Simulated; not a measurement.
# Tl5BiSe4Cl4: a short molecular-dynamics run

What does Tl5BiSe4Cl4 do over 30 steps of 1.5 fs under a Langevin thermostat and barostat at 600 K and 10 GPa? The cell is a defect cell of 14 atoms, taken as it stands, without a relaxation.

All numbers below are computed with an electronic-structure code (DFT PBE, plane waves, PAW, scalar-relativistic, no spin polarisation).

### 1 Starting point

The cell holds 14 atoms (BiCl4Se4Tl5): a = 8.199 Å, b = 8.158 Å, c = 8.072 Å, α = 108.34°, β = 109.68°, γ = 109.92°.

Coordinates:

```xyz
14
Lattice="-4.7470 4.7404 4.7137 4.7872 -4.6639 4.6774 4.7135 4.6304 -4.6372" Properties=species:S:1:pos:R:3 pbc="T T T"
Se    2.6119    2.5606    2.5831
Se    6.9898    2.0418    2.5306
Se   -2.0458    2.2259    6.9191
Se    6.8708   -2.0611    2.2220
Cl    0.1588    0.1698    0.1190
Cl   -0.2397    4.6168    0.2913
Cl    4.8142    4.5645   -0.0242
Cl    4.6132    0.1228   -0.0845
Tl    2.8475   -0.0012    2.2907
Tl    1.7683    0.2596    7.0179
Tl    2.2901    2.8716    0.0625
Bi    7.1350    1.7288    0.0547
Tl   -0.0462    2.3299    2.8094
Tl   -0.1084    7.0267    1.8833
```

### 2 Molecular dynamics

File input.yaml:

```yaml
crystal:
  lattice:
    - [-4.74701, 4.740374, 4.713707]
    - [4.787179, -4.663905, 4.677406]
    - [4.71355, 4.630444, -4.637238]
  atoms:
    - { symbol: Se, position: [0.543677, 0.546391, 0.546741] }
    - { symbol: Se, position: [0.482898, 0.999899, 0.953719] }
    - { symbol: Se, position: [0.966581, 0.518195, 0.013123] }
    - { symbol: Se, position: [0.016009, 0.956723, 0.502118] }
    - { symbol: Cl, position: [0.030529, 0.029175, 0.034806] }
    - { symbol: Cl, position: [0.519481, 0.003496, 0.468764] }
    - { symbol: Cl, position: [0.480245, 0.499745, 0.997458] }
    - { symbol: Cl, position: [0.003732, 0.474471, 0.500595] }
    - { symbol: Tl, position: [0.241605, 0.541329, 0.297637] }
    - { symbol: Tl, position: [0.768591, 0.929366, 0.205311] }
    - { symbol: Tl, position: [0.310389, 0.245231, 0.549395] }
    - { symbol: Bi, position: [0.188245, 0.752738, 0.938812] }
    - { symbol: Tl, position: [0.543361, 0.291922, 0.240934] }
    - { symbol: Tl, position: [0.942709, 0.184889, 0.738627] }
kpoints:
  mp_grid: { grid: [1, 1, 1] }
magnetization:
  spin_polarized: false
scf:
  occupations: { method: fermi_dirac, width: 0.1 }
hamiltonian:
  pseudopotentials: { kind: paw }
  xc: pbe
basis:
  ecutwfc: 420
md:
  timestep: 1.5
  n_steps: 30
  ensemble: npt_langevin
  temperature: 600.0
  initial_velocities: maxwell_boltzmann
  seed: 581036
  pressure: 10.0
```

Started as:

```bash
> dft run input.yaml --threads 2 --pin off --max-ram 2560MiB --backend cpu --events-out ev --progress --plain --runs-dir out
```

Log (excerpt; [...] marks lines left out):

```text
Warning: md: disabling space-group detection — thermal motion breaks the input geometry's symmetry, so no spatial operation reduces the k-mesh or symmetrises the density; time reversal is kept, so that k and −k are solved as one point where they differ and the mesh holds both, and exact [...]
Warning: RAYON_NUM_THREADS=2 ignored (pool sized by the plan → 2); use --threads N
[...]
Pseudopotentials: kind: paw
Pseudopotential: Se, paw, valence charge 16, recommended cutoff 420 eV (normal), Se.paw
Pseudopotential: Cl, paw, valence charge 7, recommended cutoff 420 eV (normal), Cl.paw
Pseudopotential: Tl, paw, valence charge 13, recommended cutoff 420 eV (normal), Tl.paw
Pseudopotential: Bi, paw, valence charge 15, recommended cutoff 420 eV (normal), Bi.paw
Functional definition: PBE
[...]
Crystal: 14 atoms, lattice volume = 418.003 Å³
Basis set: ecut = 420 eV (smoothed over ±7.0 %; plane waves to 453.9 eV, density to 1815.7 eV), 9181 PW (Γ), exchange–correlation on 120×120×120 points (8 copies of the dense FFT grid, shifted against one another)
Bands: 104, of which v1, the nominal top of the filled ones, is band 86 counted from 1 (85 counted from 0)
Symmetry: 1 space group operations
k-points: 1
[...]
SCF iter   1: F=—  HF=-95812.523871 eV  |F-HF|=—  |Δ(HF+E_count)|=         —  Δρ=8.81e-3  dr2=1.06e0  ethr=1.77e-3  ⟨swp⟩=7.0  Hψ=452  notcnv=0  defer=7
[...]
md step     0: t =     0.00 fs  T =   557.1 K  F+E_penalty+E_count = -95812.32988565 eV  E_kin = 1.008228 eV  conserved = -95785.54403196 eV  P_inst = 9.3353 GPa  V = 418.0028 Å³  selection 1  (14 SCF iters)
[...]
md step     1: t =     1.50 fs  T =   589.0 K  F+E_penalty+E_count = -95812.33645236 eV  E_kin = 1.065891 eV  conserved = -95785.54406491 eV  P_inst = 9.3322 GPa  V = 418.0455 Å³  selection 1  (10 SCF iters)
[...]
SCF iter   3: F=—  HF=-95812.351751 eV  |F-HF|=—  |Δ(HF+E_count)|=   1.39e-4  Δρ=1.16e-4  dr2=1.53e-4  ethr=3.57e-7  ⟨swp⟩=2.0  Hψ=165  notcnv=0
```

### 3 More of the same log

The log, continued (excerpt; [...] marks lines left out):

```text
SCF iter   4: F=—  HF=-95812.351711 eV  |F-HF|=—  |Δ(HF+E_count)|=   4.03e-5  Δρ=5.29e-5  dr2=3.82e-5  ethr=8.91e-8  ⟨swp⟩=2.0  Hψ=154  notcnv=0
[...]
md step     2: t =     3.00 fs  T =   596.1 K  F+E_penalty+E_count = -95812.35214313 eV  E_kin = 1.078769 eV  conserved = -95785.54408697 eV  P_inst = 9.3093 GPa  V = 418.0587 Å³  selection 1  (9 SCF iters)
[...]
md step     9: t =    13.50 fs  T =   577.5 K  F+E_penalty+E_count = -95812.51868511 eV  E_kin = 1.044987 eV  conserved = -95785.54426672 eV  P_inst = 9.2084 GPa  V = 415.4359 Å³  selection 1  (7 SCF iters)
[...]
md step    16: t =    24.00 fs  T =   882.7 K  F+E_penalty+E_count = -95812.90932448 eV  E_kin = 1.597354 eV  conserved = -95785.54437265 eV  P_inst = 8.9455 GPa  V = 412.7561 Å³  selection 1  (8 SCF iters)
[...]
  atom   4  Se    -0.62375799     0.99194074    -0.56399733
  atom   5  Cl     0.11928497     0.67891711     0.46006742
  atom   6  Cl    -0.47406177    -0.96314986     0.16706861
  atom   7  Cl     0.45224348    -0.43870037    -0.79594631
  atom   8  Cl    -0.39729091     0.22502773    -0.35528665
[...]
--- Stress (GPa, compression-positive) ---
        7.777640       0.203787      -0.771946
        0.203787       8.639533       0.330286
       -0.771946       0.330286       7.997847
  P = ⅓ Tr σ = 8.1383 GPa (81.383 kbar)
--- MD trajectory: 30 steps, t = 0.0 → 45.0 fs ---
  final state: T = 1219.8 K   F+E_penalty+E_count = -95813.67302269 eV   E_kin = 2.207483 eV
  conserved energy: peak-to-peak 3.407e-4 eV (2.434e-5 eV/atom) over 45.0 fs
  cell: V = 401.0938 Å³ at the end; means of 31 rows, the approach among them: V = 412.0465 Å³, P_inst = 8.9540 GPa
  mean static stress (GPa): xx 7.9367  yy 8.7997  zz 8.9931  yz 0.1229  xz -0.5118  xy 0.1711
  the result is of one more SCF, on plane waves selected at the last cell: its energy does not rank with the rows'
```

Wall time 2.8 min (2 threads of Arm Neoverse N1, shared host); peak memory 0.61 GiB.

### 4 Frames and traces

One step in 2; energies are changes from step 0; msd is the mean square displacement from the start, the centre of mass held:

```csv
time (fs),T (K),potential energy change (meV/atom),conserved energy change (meV/atom),volume (Å³/atom),pressure (GPa),msd Se (Å²),msd Bi (Å²),msd Cl (Å²),msd Tl (Å²)
0.0,557,0.0,0.00,29.86,9.3,0.000,0.000,0.000,0.000
3.0,596,-1.6,0.00,29.86,9.3,0.000,0.000,0.000,0.000
6.0,571,-4.2,-0.01,29.83,9.3,0.001,0.000,0.002,0.000
9.0,574,-7.0,-0.01,29.76,9.3,0.001,0.001,0.003,0.000
12.0,563,-10.9,-0.01,29.71,9.2,0.002,0.002,0.005,0.001
15.0,582,-16.4,-0.02,29.64,9.2,0.004,0.003,0.006,0.001
18.0,654,-23.7,-0.02,29.59,9.1,0.006,0.005,0.008,0.002
21.0,738,-31.8,-0.02,29.54,9.0,0.010,0.007,0.009,0.002
24.0,883,-41.4,-0.02,29.48,8.9,0.014,0.009,0.010,0.003
27.0,859,-50.8,-0.02,29.40,8.8,0.020,0.011,0.012,0.004
30.0,825,-59.6,-0.02,29.31,8.7,0.026,0.014,0.013,0.004
33.0,934,-68.7,-0.02,29.22,8.6,0.033,0.017,0.015,0.005
36.0,1080,-78.1,-0.02,29.13,8.6,0.042,0.020,0.018,0.006
39.0,1113,-85.8,-0.02,29.00,8.6,0.053,0.024,0.021,0.007
42.0,1114,-91.3,-0.02,28.84,8.6,0.065,0.029,0.026,0.007
45.0,1220,-95.9,-0.02,28.65,8.7,0.080,0.033,0.030,0.008
```

time (fs), T (K) and a bar:
```
      0.0        557 
      1.5        589 #
      4.5        582 #
      6.0        571 #
      7.5        581 #
     10.5        578 #
     12.0        563 
     13.5        577 #
     15.0        582 #
     18.0        654 ####
     19.5        711 #######
     21.0        738 ########
     24.0        883 ###############
     25.5        888 ###############
     27.0        859 ##############
     30.0        825 ############
     31.5        883 ###############
     33.0        934 #################
     34.5       1001 ####################
     37.5       1134 ##########################
     39.0       1113 #########################
     40.5       1088 ########################
     43.5       1163 ###########################
     45.0       1220 ##############################
```

Pair distribution over the second half of the run:

```csv
r (Å),g Se–Tl,g Cl–Tl
0.68,0.00,0.00
0.84,0.00,0.00
1.00,0.00,0.00
1.16,0.00,0.00
1.32,0.00,0.00
1.48,0.00,0.00
1.64,0.00,0.00
1.80,0.00,0.00
1.96,0.00,0.00
2.12,0.00,0.00
2.28,0.00,0.00
2.44,1.75,0.00
2.60,6.97,0.18
2.76,4.64,1.81
2.92,1.01,3.51
3.08,0.00,4.34
3.24,0.00,2.14
```

First peaks of g(r) (not always the tallest), and, where a minimum follows, the mean number of second-named atoms round a first-named one up to the next minimum:

```csv
pair,peak (Å),height,minimum (Å),neighbours
Se–Tl,2.68,7.2,-,-
```

### 5 Positions and forces

Extended XYZ, with forces in eV/Å:

```xyz
14
Lattice="-4.746 4.739 4.712 4.786 -4.662 4.676 4.712 4.629 -4.636" Properties=species:S:1:pos:R:3:forces:R:3 pbc="T T T" time_fs=6.0 T=571 dE=-0.0592
Se    2.611    2.562    2.598    0.918    0.724    0.282
Se    6.985    2.032    2.520   -1.290    0.254    2.228
Se   -2.054    2.202    6.909    1.043    0.000   -1.980
Se    6.880   -2.035    2.234   -1.332    2.724    0.050
Cl    0.166    0.172    0.125    0.030    0.490    0.431
Cl   -0.209    4.661    0.293   -0.418   -0.578    0.282
Cl    4.850    4.576    0.000    0.230   -0.381   -0.603
Cl    4.645    0.107   -0.088   -0.079    0.390   -0.342
Tl    2.840   -0.010    2.292    0.603    0.067   -0.458
Tl    1.762    0.251    7.020   -0.840   -2.602    0.168
Tl    2.274    2.882    0.062   -0.147    0.885    0.002
Bi    7.116    1.716    0.048   -0.252   -2.120   -0.139
Tl   -0.031    2.340    2.802    0.354    0.115    1.362
Tl   -0.101    7.024    1.878    1.182    0.032   -1.284
14
Lattice="-4.737 4.731 4.704 4.777 -4.654 4.668 4.704 4.621 -4.628" Properties=species:S:1:pos:R:3:forces:R:3 pbc="T T T" time_fs=13.5 T=577 dE=-0.1888
Se    2.617    2.556    2.623    1.005    0.796    0.042
Se    6.960    2.021    2.514   -0.970    0.137    2.132
Se   -2.051    2.174    6.877    1.015   -0.037   -2.030
Se    6.870   -1.984    2.242   -1.155    2.349   -0.061
Cl    0.176    0.183    0.125    0.029    0.515    0.451
Cl   -0.180    4.688    0.306   -0.391   -0.633    0.244
Cl    4.871    4.583    0.022    0.239   -0.390   -0.670
Cl    4.665    0.096   -0.090   -0.113    0.373   -0.347
Tl    2.833   -0.023    2.292    0.654    0.112   -0.458
Tl    1.754    0.235    7.013   -0.693   -2.039    0.216
Tl    2.250    2.885    0.059   -0.259    0.776    0.410
Bi    7.086    1.691    0.035   -0.300   -2.122    0.067
Tl   -0.011    2.348    2.793   -0.038    0.111    1.244
Tl   -0.091    7.019    1.868    0.978    0.051   -1.240
14
Lattice="-4.731 4.725 4.698 4.771 -4.649 4.662 4.698 4.615 -4.622" Properties=species:S:1:pos:R:3:forces:R:3 pbc="T T T" time_fs=19.5 T=711 dE=-0.3864
Se    2.625    2.545    2.643    1.075    0.839   -0.143
Se    6.939    2.012    2.518   -0.766    0.017    2.002
Se   -2.048    2.148    6.849    0.965   -0.001   -1.995
Se    6.858   -1.924    2.249   -0.997    2.031   -0.124
Cl    0.183    0.192    0.131    0.020    0.547    0.463
Cl   -0.165    4.697    0.317   -0.379   -0.672    0.227
Cl    4.884    4.574    0.027    0.250   -0.396   -0.716
Cl    4.674    0.098   -0.090   -0.139    0.357   -0.352
Tl    2.826   -0.033    2.293    0.700    0.064   -0.444
Tl    1.748    0.224    7.006   -0.560   -1.544    0.247
Tl    2.236    2.888    0.059   -0.329    0.679    0.679
Bi    7.064    1.668    0.032   -0.305   -2.083    0.202
Tl    0.003    2.356    2.792   -0.316    0.111    1.139
Tl   -0.084    7.016    1.859    0.781    0.051   -1.186
14
Lattice="-4.725 4.718 4.692 4.765 -4.642 4.656 4.692 4.609 -4.616" Properties=species:S:1:pos:R:3:forces:R:3 pbc="T T T" time_fs=25.5 T=888 dE=-0.6477
Se    2.637    2.543    2.664    1.093    0.862   -0.276
Se    6.921    2.006    2.534   -0.596   -0.127    1.827
Se   -2.042    2.122    6.810    0.857   -0.017   -1.832
Se    6.848   -1.854    2.255   -0.846    1.732   -0.223
Cl    0.184    0.205    0.144    0.012    0.591    0.469
Cl   -0.158    4.703    0.331   -0.388   -0.699    0.220
Cl    4.892    4.553    0.020    0.289   -0.407   -0.735
Cl    4.684    0.104   -0.098   -0.169    0.348   -0.346
Tl    2.820   -0.043    2.290    0.735    0.037   -0.400
Tl    1.743    0.213    7.004   -0.471   -1.076    0.248
Tl    2.224    2.892    0.060   -0.384    0.605    0.932
Bi    7.040    1.643    0.035   -0.284   -1.965    0.213
Tl    0.015    2.364    2.795   -0.480    0.079    1.017
Tl   -0.080    7.017    1.854    0.631    0.038   -1.114
14
Lattice="-4.715 4.709 4.682 4.755 -4.633 4.646 4.682 4.600 -4.606" Properties=species:S:1:pos:R:3:forces:R:3 pbc="T T T" time_fs=31.5 T=883 dE=-0.8971
Se    2.649    2.546    2.674    1.131    0.856   -0.380
Se    6.896    1.994    2.551   -0.513   -0.238    1.686
Se   -2.030    2.099    6.758    0.781   -0.057   -1.619
Se    6.820   -1.783    2.257   -0.746    1.474   -0.293
Cl    0.180    0.220    0.166    0.029    0.644    0.456
Cl   -0.166    4.704    0.353   -0.411   -0.756    0.206
Cl    4.899    4.521    0.013    0.339   -0.420   -0.750
Cl    4.695    0.121   -0.118   -0.211    0.329   -0.336
Tl    2.813   -0.049    2.281    0.765    0.041   -0.347
Tl    1.742    0.201    6.996   -0.398   -0.707    0.242
Tl    2.210    2.891    0.062   -0.387    0.560    1.086
Bi    7.016    1.618    0.042   -0.219   -1.802    0.128
Tl    0.026    2.370    2.793   -0.601    0.033    0.918
Tl   -0.073    7.016    1.845    0.441    0.041   -0.997
14
Lattice="-4.701 4.694 4.668 4.741 -4.619 4.632 4.668 4.586 -4.592" Properties=species:S:1:pos:R:3:forces:R:3 pbc="T T T" time_fs=39.0 T=1113 dE=-1.2007
Se    2.670    2.563    2.682    1.153    0.838   -0.423
Se    6.862    1.982    2.570   -0.431   -0.324    1.558
Se   -2.009    2.073    6.686    0.672   -0.114   -1.348
Se    6.778   -1.680    2.257   -0.649    1.174   -0.385
Cl    0.182    0.260    0.197    0.070    0.681    0.456
Cl   -0.176    4.702    0.380   -0.440   -0.867    0.175
Cl    4.915    4.475   -0.004    0.409   -0.432   -0.767
Cl    4.699    0.153   -0.133   -0.290    0.286   -0.337
Tl    2.804   -0.054    2.267    0.766    0.071   -0.267
Tl    1.739    0.191    6.983   -0.339   -0.321    0.207
Tl    2.191    2.884    0.067   -0.338    0.535    1.173
Bi    6.985    1.583    0.051   -0.125   -1.584   -0.036
Tl    0.042    2.376    2.784   -0.703   -0.051    0.815
Tl   -0.066    7.005    1.827    0.245    0.108   -0.821
14
Lattice="-4.682 4.676 4.649 4.722 -4.600 4.613 4.649 4.567 -4.574" Properties=species:S:1:pos:R:3:forces:R:3 pbc="T T T" time_fs=45.0 T=1220 dE=-1.3431
Se    2.689    2.574    2.681    1.166    0.794   -0.407
Se    6.815    1.972    2.578   -0.391   -0.376    1.507
Se   -1.989    2.050    6.614    0.578   -0.136   -1.194
Se    6.733   -1.590    2.255   -0.624    0.992   -0.564
Cl    0.186    0.302    0.222    0.119    0.679    0.460
Cl   -0.180    4.682    0.394   -0.474   -0.963    0.167
Cl    4.921    4.423   -0.020    0.452   -0.439   -0.796
Cl    4.689    0.184   -0.144   -0.397    0.225   -0.355
Tl    2.793   -0.056    2.248    0.757    0.107   -0.204
Tl    1.730    0.187    6.958   -0.308   -0.087    0.178
Tl    2.176    2.870    0.068   -0.250    0.531    1.298
Bi    6.950    1.553    0.058   -0.016   -1.383   -0.150
Tl    0.053    2.373    2.773   -0.768   -0.116    0.765
Tl   -0.066    6.981    1.808    0.155    0.172   -0.704
```

### 6 Summary of results

| quantity | value |
| --- | --- |
| length | 30 steps of 1.5 fs |
| temperature, first and last step | 557 and 1220 K |
| temperature, second half | mean 986 K, from 757 to 1220 K |
| potential energy, second half | -69 meV/atom from the start |
| largest change of the conserved energy | 0.02 meV/atom |
| volume, first and last step | 29.86 and 28.65 Å³/atom |
| mean square displacement, second half | Se 0.039, Bi 0.019, Cl 0.018, Tl 0.005 Å² |

What this shows: Against a set 600 K the second half averages 986 K, going from 757 to 1220 K over that half. The conserved energy strays from its start by at most 0.02 meV/atom, under 0.1 % of the mean kinetic energy, which is good for a step of 1.5 fs. The volume changes by -4.0 % from first to last step, and is still moving at the end, so it is no equilibrium value. Settings off the usual here: kpoints.mp_grid.grid; they were drawn at random, not all are sound, and the numbers needn't be the system's own. A run of 45 fs with 14 atoms shows the motion but fixes no equilibrium value. The k-mesh is coarse for this cell.
